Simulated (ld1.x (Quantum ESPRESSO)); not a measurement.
# Pseudopotential generation for neodymium: PAW, PBEsol

Task: generate the file, and judge it by its errors in other configurations, its logarithmic derivatives, its ghosts and its cutoff.

Method: ld1.x (Quantum ESPRESSO) 7.5, PBEsol, scalar-relativistic.

## 1. The atom and the settings

Typed settings, in words:

```
element                 : neodymium (Nd, Z = 60)
type                    : PAW
frozen core             : [Kr] 4d10
valence charge          : 14
reference configuration : 4f4 5s2 5p6 5d0 6s2 6p0
partial waves           : 5s (bound): rcut 2.70, rcutus 2.90 bohr; 6s (bound): rcut 2.70, rcutus 2.90 bohr; 5p (bound): rcut 2.40, rcutus 2.65 bohr; 6p (bound, empty): rcut 2.40, rcutus 2.65 bohr; 5d (bound, empty): rcut 2.40, rcutus 3.25 bohr; 5d channel at 1.65 Ry: rcut 2.40, rcutus 3.25 bohr; 4f (bound): rcut 1.55, rcutus 2.05 bohr; 4f channel at 0.2 Ry: rcut 1.55, rcutus 2.05 bohr
local potential         : all-electron potential smoothed inside 2.70 bohr (lloc = -1)
core correction         : Bessel-smoothed model core inside 1.75 bohr
augmentation charge     : PSQ, inside the norm-conserving radii
```

The outer shells as boxes (Hund's rule for the drawing; the calculation is spin-unpolarised):

```
[Kr] core
4d [↑↓][↑↓][↑↓][↑↓][↑↓]
4f [↑ ][↑ ][↑ ][↑ ][  ][  ][  ]
5s [↑↓]
5p [↑↓][↑↓][↑↓]
5d [  ][  ][  ][  ][  ]
6s [↑↓]
6p [  ][  ][  ]
```

## 2. The generation run

Nd.in

```
 &input
   title='Nd', zed=60., rel=1, dft='PBESOL', iswitch=3,
   config='[Xe] 4f4 5d0 6s2 6p0',
   nld=4, rlderiv=3.55, eminld=-5.0, emaxld=5.0, deld=0.02
 /
 &inputp
   pseudotype=3, lpaw=.true., tm=.true., lloc=-1, rcloc=2.70,
   nlcc=.true., new_core_ps=.true., rcore=1.75,
   which_augfun='PSQ', rmatch_augfun_nc=.true.,
   file_pseudopw='Nd.UPF', file_wfcaegen='ae.wfc', file_wfcncgen='nc.wfc', file_beta='beta', file_chi='chi', file_wfcusgen='us.wfc'
 /
8
5S  1  0   2.00   0.00  2.70  2.90  0.0
6S  2  0   2.00   0.00  2.70  2.90  0.0
5P  2  1   6.00   0.00  2.40  2.65  0.0
6P  3  1   0.00   0.00  2.40  2.65  0.0
5D  3  2   0.00   0.00  2.40  3.25  0.0
5D  3  2   0.00   1.65  2.40  3.25  0.0
4F  4  3   4.00   0.00  1.55  2.05  0.0
4F  4  3   0.00   0.20  1.55  2.05  0.0
 &test
   configts(1)='4f4 5s2 5p6 5d0 6s2 6p0'
 /
```

Launch:

```console
$ ld1.x < Nd.in > Nd.out
```

The output, Nd.out (without the banner and most projector matrices):

```text
     Program LD1 v.7.5
     --------------------------- All-electron run ----------------------------

     Nd
     scalar relativistic calculation

     atomic number is 60.00
     dft =PBESOL   lsd =0 sic =0 latt =0  beta=0.20 tr2=1.0E-14
     Exchange-correlation= PBESOL
                           (   1   4  10   8   0   0   0)
     mesh =1257 r(mesh) = 100.04854 a.u. xmin = -7.00 dx = 0.01250
     1 Ry =  13.60569312 eV, c = 137.03599908

     n l     nl                  e(Ry)          e(Ha)          e(eV)
     1 0     1S 1( 2.00)     -3188.7072     -1594.3536    -43384.5722
     2 0     2S 1( 2.00)      -515.7742      -257.8871     -7017.4660
     2 1     2P 1( 6.00)      -461.1226      -230.5613     -6273.8919
     3 0     3S 1( 2.00)      -111.8826       -55.9413     -1522.2398
     3 1     3P 1( 6.00)       -94.6497       -47.3249     -1287.7753
     4 0     4S 1( 2.00)       -22.2330       -11.1165      -302.4951
     4 1     4P 1( 6.00)       -16.5884        -8.2942      -225.6970
     3 2     3D 1(10.00)       -70.7331       -35.3665      -962.3723
     5 0     5S 1( 2.00)        -2.9759        -1.4879       -40.4886
     5 1     5P 1( 6.00)        -1.6241        -0.8120       -22.0968
     4 2     4D 1(10.00)        -8.5677        -4.2839      -116.5699
     4 3     4F 1( 4.00)        -0.1313        -0.0656        -1.7861
     5 2     5D 1( 0.00)        -0.1420        -0.0710        -1.9323
     6 0     6S 1( 2.00)        -0.2587        -0.1294        -3.5199
     6 1     6P 1( 0.00)        -0.0894        -0.0447        -1.2164

     final scf error:  3.2E-15 reached in  36 iterations

     Etot =  -19240.940559 Ry,   -9620.470279 Ha, -261786.332642 eV

     Ekin =   20478.088170 Ry,   10239.044085 Ha,  278618.583385 eV
     Encl =  -46739.732099 Ry,  -23369.866050 Ha, -635926.451591 eV
     Eh   =    7457.887159 Ry,    3728.943579 Ha,  101469.724029 eV
     Exc  =    -437.183789 Ry,    -218.591894 Ha,   -5948.188465 eV

     normalization and overlap integrals

     s(1S/1S) =  1.000000  <r> =   0.0236  <r2> =    0.0008  r(max) =   0.0151
     s(2S/2S) =  1.000000  <r> =   0.1010  <r2> =    0.0120  r(max) =   0.0857
     s(2P/2P) =  1.000000  <r> =   0.0888  <r2> =    0.0096  r(max) =   0.0693
     s(3S/3S) =  1.000000  <r> =   0.2664  <r2> =    0.0811  r(max) =   0.2449
     s(3P/3P) =  1.000000  <r> =   0.2646  <r2> =    0.0811  r(max) =   0.2389
     s(4S/4S) =  1.000000  <r> =   0.6074  <r2> =    0.4164  r(max) =   0.5659
     s(4P/4P) =  1.000000  <r> =   0.6433  <r2> =    0.4707  r(max) =   0.5875
     s(3D/3D) =  1.000000  <r> =   0.2418  <r2> =    0.0688  r(max) =   0.1956
     s(5S/5S) =  1.000000  <r> =   1.4723  <r2> =    2.4392  r(max) =   1.3240
     s(5P/5P) =  1.000000  <r> =   1.7290  <r2> =    3.4006  r(max) =   1.5003
     s(4D/4D) =  1.000000  <r> =   0.7073  <r2> =    0.5807  r(max) =   0.6176
     s(4F/4F) =  1.000001  <r> =   1.1288  <r2> =    1.8389  r(max) =   0.6657
     s(5D/5D) =  1.000000  <r> =   3.3084  <r2> =   13.6163  r(max) =   2.2382
     s(6S/6S) =  1.000000  <r> =   4.4142  <r2> =   22.0900  r(max) =   3.7835
     s(6P/6P) =  1.000000  <r> =   6.0693  <r2> =   42.3072  r(max) =   5.0438

     ------------------------ End of All-electron run ------------------------

     --------------------- Generating PAW atomic setup --------------------

      Generating local potential from pseudized AE potential:
      Matching radius rcloc =   2.7000

      Local pseudo, rcloc= 2.734 Estimated cut-off energy=     3.35 Ry

      Computing core charge for nlcc:

       r > 1.77 : true rho core
      Core charge pseudized with two Bessel functions
      Integrated core pseudo-charge :   2.13
      Wfc-us  5S rcutus= 2.874  Estimated cut-off energy=     7.01 Ry
      Wfc-us  6S rcutus= 2.874  Estimated cut-off energy=    14.28 Ry
      Wfc-us  5P rcutus= 2.666  Estimated cut-off energy=    11.96 Ry
      Wfc-us  6P rcutus= 2.666  Estimated cut-off energy=    21.93 Ry
      Wfc-us  5D rcutus= 3.257  Estimated cut-off energy=    10.74 Ry
      Wfc-us  5D rcutus= 3.257  Estimated cut-off energy=     9.40 Ry
      Wfc-us  4F rcutus= 2.025  Estimated cut-off energy=    38.89 Ry
      Wfc-us  4F rcutus= 2.025  Estimated cut-off energy=    52.47 Ry

     Required augmentation: PSQ   radius:    3.250000

     Q pseudized with Bessel functions
     Expected ecutrho=     236.4332 due to l1=  3   l2=  3

     Estimated PAW energy = -529.902733 Ryd

     The PAW screened D coefficients
     0.17138     1.70907     0.00000     0.00000     0.00000     0.00000
     0.00000     0.00000
     1.70907     1.24026     0.00000     0.00000     0.00000     0.00000
     0.00000     0.00000
     0.00000     0.00000    -0.32686     0.15304     0.00000     0.00000
     0.00000     0.00000
     0.00000     0.00000     0.15304     0.00688     0.00000     0.00000
     0.00000     0.00000
     0.00000     0.00000     0.00000     0.00000    -0.06846    -0.00270
     0.00000     0.00000
     0.00000     0.00000     0.00000     0.00000    -0.00270     0.24108
     0.00000     0.00000
     0.00000     0.00000     0.00000     0.00000     0.00000     0.00000
    -1.17464    -0.58835
     0.00000     0.00000     0.00000     0.00000     0.00000     0.00000
    -0.58835    -0.31155

     The PAW descreened D coefficients (US)
     1.42783     0.03824     0.00000     0.00000     0.00000     0.00000
     0.00000     0.00000
     0.03824    -0.32081     0.00000     0.00000     0.00000     0.00000
     0.00000     0.00000
     0.00000     0.00000     0.44959    -0.28238     0.00000     0.00000
     0.00000     0.00000
     0.00000     0.00000    -0.28238    -0.49649     0.00000     0.00000
     0.00000     0.00000
     0.00000     0.00000     0.00000     0.00000     0.13854     0.44068
     0.00000     0.00000
     0.00000     0.00000     0.00000     0.00000     0.44068    -0.61248
     0.00000     0.00000
     0.00000     0.00000     0.00000     0.00000     0.00000     0.00000
     4.06100     2.37964
     0.00000     0.00000     0.00000     0.00000     0.00000     0.00000
     2.37964     1.37707

     ------------------- End of pseudopotential generation -------------------

     [... the all-electron block is printed once more ...]


     Computing logarithmic derivative in   3.53221
     Computing logarithmic derivative in   3.53221
     Computing the partial wave expansion
     R is outside the sphere for l=    0 j= 0.00
     R is outside the sphere for l=    0 j= 0.00
     R is outside the sphere for l=    1 j= 0.00
     R is outside the sphere for l=    1 j= 0.00
     R is outside the sphere for l=    2 j= 0.00
     R is outside the sphere for l=    2 j= 0.00
     R is outside the sphere for l=    3 j= 0.00
     R is outside the sphere for l=    3 j= 0.00

     ---------------------- Testing the pseudopotential ----------------------

     Nd
     scalar relativistic calculation

     atomic number is 60.00   valence charge is 14.00
     dft = SLA  PW   PSX  PSC   lsd =0 sic =0 latt =0  beta=0.20 tr2=1.0E-14
     mesh =1257 r(mesh) = 100.04854 xmin = -7.00 dx = 0.01250

     n l     nl             e AE (Ry)        e PS (Ry)    De AE-PS (Ry)
     4 3     4F   1( 4.00)       -0.13127       -0.13146        0.00019
     1 0     5S   1( 2.00)       -2.97586       -2.97597        0.00012
     2 1     5P   1( 6.00)       -1.62408       -1.62422        0.00014
     3 2     5D   1( 0.00)       -0.14202       -0.14212        0.00010
     2 0     6S   1( 2.00)       -0.25871       -0.25873        0.00002
     3 1     6P   1( 0.00)       -0.08940       -0.08945        0.00005

     eps = 7.6E-15  iter = 25

     Etot =  -19240.940559 Ry,   -9620.470279 Ha, -261786.332642 eV
     Etotps =  -529.902740 Ry,    -264.951370 Ha,   -7209.694067 eV

     Ekin =     221.713309 Ry,     110.856654 Ha,    3016.563243 eV
     Encl =    -415.769707 Ry,    -207.884854 Ha,   -5656.835049 eV
     Ehrt =     101.336772 Ry,      50.668386 Ha,    1378.757018 eV
     Ecxc =    -437.183113 Ry,    -218.591557 Ha,   -5948.179280 eV
     (Ecc =      -2.146905 Ry,      -1.073452 Ha,     -29.210129 eV)

     ---------------------- End of pseudopotential test ----------------------
```

It took 2 s on 1 thread of Neoverse-V1, shared host. (Generation and the later configuration tests together.)

Partial waves on a coarse radial grid (AE all-electron, PS pseudo):

| r (bohr) | 5d AE | 5d PS | 4f AE | 4f PS |
| --- | --- | --- | --- | --- |
| 0.163 | 0.1500 | 0.0008 | 0.1709 | 0.0005 |
| 0.325 | -0.0683 | 0.0063 | 0.5978 | 0.0081 |
| 0.488 | -0.2291 | 0.0204 | 0.8739 | 0.0365 |
| 0.650 | -0.1970 | 0.0459 | 0.9520 | 0.0975 |
| 0.813 | -0.0647 | 0.0841 | 0.9185 | 0.1926 |
| 0.975 | 0.0889 | 0.1341 | 0.8399 | 0.3060 |
| 1.138 | 0.2294 | 0.1941 | 0.7492 | 0.4130 |
| 1.300 | 0.3429 | 0.2598 | 0.6616 | 0.4862 |
| 1.463 | 0.4294 | 0.3274 | 0.5809 | 0.5119 |
| 1.625 | 0.4904 | 0.3914 | 0.5096 | 0.4924 |
| 1.788 | 0.5311 | 0.4484 | 0.4468 | 0.4454 |
| 1.950 | 0.5552 | 0.4942 | 0.3925 | 0.3925 |
| 2.113 | 0.5666 | 0.5273 | 0.3452 | 0.3452 |
| 2.275 | 0.5686 | 0.5469 | 0.3047 | 0.3047 |
| 2.438 | 0.5638 | 0.5543 | 0.2695 | 0.2695 |
| 2.600 | 0.5542 | 0.5515 | 0.2393 | 0.2393 |
| 2.763 | 0.5412 | 0.5413 | 0.2132 | 0.2132 |
| 2.925 | 0.5263 | 0.5267 | 0.1908 | 0.1908 |
| 3.088 | 0.5100 | 0.5101 | 0.1712 | 0.1712 |
| 3.250 | 0.4932 | 0.4932 | 0.1544 | 0.1544 |
| 3.413 | 0.4758 | 0.4758 | 0.1396 | 0.1396 |
| 3.575 | 0.4584 | 0.4584 | 0.1267 | 0.1267 |
| 3.738 | 0.4409 | 0.4409 | 0.1152 | 0.1152 |
| 3.900 | 0.4235 | 0.4235 | 0.1052 | 0.1052 |
| 4.063 | 0.4061 | 0.4061 | 0.0961 | 0.0961 |
| 4.225 | 0.3890 | 0.3890 | 0.0881 | 0.0881 |

## 3. Testing the new file in other configurations

Nd.test.in

```
 &input
   title='Nd', zed=60., rel=1, dft='PBESOL', iswitch=2,
   config='[Xe] 4f4 5d0 6s2 6p0'
 /
 &test
   file_pseudo='Nd.UPF', nconf=8,
   configts(1)='4f4 5s2 5p6 5d0 6s2 6p0',
   configts(2)='4f4 5s2 5p6 5d0 6s1 6p0',
   configts(3)='4f4 5s2 5p6 5d0 6s0 6p0',
   configts(4)='4f3 5s2 5p6 5d0 6s0 6p0',
   configts(5)='4f3 5s2 5p6 5d1 6s2 6p0',
   configts(6)='4f5 5s2 5p6 5d0 6s0 6p0',
   configts(7)='4f4 5s2 5p6 5d0 6s1 6p1',
   configts(8)='4f4 5s2 5p6 5d0 6s0 6p1'
 /
```

Launch:

```console
$ ld1.x < Nd.test.in > Nd.test.out
```

Nd.test.out, the pseudopotential blocks:

```text
     ---------------------- Testing the pseudopotential ----------------------

     Nd
     scalar relativistic calculation

     atomic number is 60.00   valence charge is 14.00
     dft =SLA  PW   PSX  PSC   lsd =0 sic =0 latt =0  beta=0.20 tr2=1.0E-14
     mesh =1257 r(mesh) = 100.04854 xmin = -7.00 dx = 0.01250

     n l     nl             e AE (Ry)        e PS (Ry)    De AE-PS (Ry)
     4 3     4F   1( 4.00)       -0.13127       -0.13146        0.00019
     1 0     5S   1( 2.00)       -2.97586       -2.97597        0.00012
     2 1     5P   1( 6.00)       -1.62408       -1.62422        0.00014
     3 2     5D   1( 0.00)       -0.14202       -0.14212        0.00010
     2 0     6S   1( 2.00)       -0.25871       -0.25873        0.00002
     3 1     6P   1( 0.00)       -0.08940       -0.08945        0.00005

     eps = 7.7E-15  iter = 53

     Etot =  -19240.940559 Ry,   -9620.470279 Ha, -261786.332642 eV
     Etotps =  -529.902740 Ry,    -264.951370 Ha,   -7209.694063 eV

     Ekin =     221.713297 Ry,     110.856648 Ha,    3016.563078 eV
     Encl =    -415.769695 Ry,    -207.884847 Ha,   -5656.834876 eV
     Ehrt =     101.336771 Ry,      50.668386 Ha,    1378.757009 eV
     Ecxc =    -437.183113 Ry,    -218.591557 Ha,   -5948.179274 eV
     (Ecc =      -2.146905 Ry,      -1.073452 Ha,     -29.210129 eV)

     ---------------------- End of pseudopotential test ----------------------
```

7 tests gave no usable energy difference (4f4 5s2 5p6 5d0 6s1 6p0; 4f4 5s2 5p6 5d0 6s0 6p0; 4f3 5s2 5p6 5d0 6s0 6p0; 4f3 5s2 5p6 5d1 6s2 6p0; others); the test run stopped with "negative rho".

## 4. Scattering by logarithmic derivatives

Taken from the files of the generation run. The phase is arctan(r·u′/u) with u = r·R, unwrapped, with energies in Ry. A pole is an energy at which the radial function vanishes at the test radius. The pseudo phase is shifted by a multiple of π to meet the all-electron one at the reference energy. Levels narrower than the energy grid can be missing from the poles. Left out: p, where the overlap operator is not positive , so their phases aren't trusted. The last column is the largest difference on the grid between −1 and +1 Ry.

| channel | radius (bohr) | reference (Ry) | poles AE | poles PS | window around the reference with phases within 0.05 rad (Ry) | largest difference near zero (rad) |
| --- | --- | --- | --- | --- | --- | --- |
| s | 3.53 | -0.26 | -2.96, 1.34 | -2.96, 1.36 | below 3.0 | 0.003 |
| d | 3.53 | -0.14 | 0.31, 3.98 | 0.31, 3.40 | below 3.2 | 0.003 |
| f | 3.53 | -0.13 | -0.10, 2.42 | -0.10, 2.44 | below 3.6 | 0.001 |

Phases (rad) along the scan:

```
E (Ry)    d AE    d PS    f AE    f PS
 -5.00   1.443   1.442   1.449   1.449
 -4.48   1.435   1.435   1.443   1.443
 -3.96   1.426   1.425   1.436   1.436
 -3.44   1.415   1.414   1.427   1.427
 -2.92   1.401   1.400   1.417   1.417
 -2.40   1.382   1.381   1.403   1.403
 -1.88   1.354   1.353   1.386   1.386
 -1.36   1.307   1.305   1.361   1.361
 -0.84   1.201   1.199   1.322   1.322
 -0.32   0.523   0.520   1.216   1.216
  0.20  -1.497  -1.499  -1.919  -1.919
  0.72  -1.730  -1.732  -2.261  -2.261
  1.24  -1.940  -1.942  -3.811  -3.808
  1.76  -2.746  -2.749  -4.510  -4.507
  2.28  -4.245  -4.271  -4.683  -4.679
  2.80  -4.536  -4.570  -4.783  -4.776
  3.32  -4.639  -4.695  -4.898  -4.878
  3.84  -4.699  -4.819  -5.196  -5.086
  4.36  -4.745  -5.282  -7.018  -6.305
  4.88  -4.792  -7.478  -7.620  -7.500
```

## 5. Plane-wave convergence, by spherical Bessel functions

A separate test, outside the generator: the pseudo-atom's Hamiltonian at the reference potential is diagonalised in spherical Bessel functions j_l(qr) that vanish at 20 bohr, with q² up to the cutoff.

No cutoffs are read. The overlap operator is not positive in p (lowest eigenvalue -3.482), so the test is not defined there. The ghost test is not conclusive.

## 6. Summary of results

| quantity | value |
| --- | --- |
| cutoffs | not determined |
| bound ghosts | not determined |
| configuration tests | no usable energy difference |
| largest phase difference near zero energy, channels read | 0.003 rad |
| lowest eigenvalue of the overlap (Bessel basis) | -3.482 (p) |
| density cutoff estimated by the generator | 236 Ry |

The overlap operator is not positive definite in p, so a plane-wave run would break down once the basis is large enough. The test run broke off, so later configurations gave nothing; no test gave an energy difference. No cutoffs are read. Ghosts could not be judged. Near zero energy the phases of the channels with partial waves that could be evaluated agree within 0.003 rad. These are tests on the free atom; a crystal test is still owed.
